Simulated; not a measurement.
# SnSb: the cost of one run

Program: an electronic-structure code. Level of theory: DFT PBEsol, scalar-relativistic, plane waves, PAW. These are calculated values, not measurements.

2 further runs of the same task are left out: 2 set aside as unsound or not needed.

## (1) Starting point

It takes space group F-43m (No. 216, cubic). Conventional cell: a = 6.782 Å, b = 6.782 Å, c = 6.782 Å, α = 90.00°, β = 90.00°, γ = 90.00°. Sn (site symmetry -43m) is surrounded by 4 Sb at 2.94 Å. Sb (site symmetry -43m) is surrounded by 4 Sn at 2.94 Å.

As a file:

```
Sn Sb
1.0
     0.00000    3.39098    3.39098
     3.39098    0.00000    3.39098
     3.39098    3.39098    0.00000
Sn Sb
1 1
Direct
  0.00000 0.00000 0.00000
  0.75000 0.75000 0.75000
```

It goes back to an entry of the Materials Project, which need not be the stable form.

This cell was relaxed beforehand with the same method: volume 38.99 Å³/atom, gap on the mesh none (metal).

## (2) Setting up the map

The energy is mapped over two homogeneous strains; x, y and z are the crystal's own axes (z along the conventional c), which in the input's Cartesian frame point along (1.00, 0.00, 0.00), (0.00, 0.00, -1.00), (0.00, 1.00, 0.00).

- engineering shear strain xy: 5 values from −30 to 30 %
- normal strain along z: 5 values from −11.0 to 11.0 %

Nothing else is relaxed (fractional coordinates fixed). Energies count from the relaxed crystal. Points are written as (first, second).

## (3) Grid point (0 %, −11.0 %)

The input, input.yaml:

```yaml
crystal:
  lattice:
    - [0.0, 3.0179742785, 3.3909823354]
    - [3.3909823354, 0.0, 3.3909823354]
    - [3.3909823354, 3.0179742785, 0.0]
  atoms:
    - { symbol: Sn, position: [0.0, 0.0, 0.0] }
    - { symbol: Sb, position: [0.75, 0.75, 0.75] }
basis:
  ecutwfc: 420
kpoints:
  mp_grid: { grid: [12, 12, 12] }
hamiltonian:
  xc: pbesol
scf:
  occupations: { method: gaussian, width: 0.15 }
output:
  forces: true
  stress: true
  eigenvalues: true
```

Started as:

```
dft run input.yaml --threads 1 --pin off --max-ram 2048MiB --backend cpu --events-out ev --progress --plain --runs-dir out
```

Q: Estimate wall time and peak memory on 1 thread of Intel Xeon Platinum 8259CL at 2.50GHz (Skylake/Cascade Lake), shared host.

About 21 s, with a peak of 0.57 GiB.
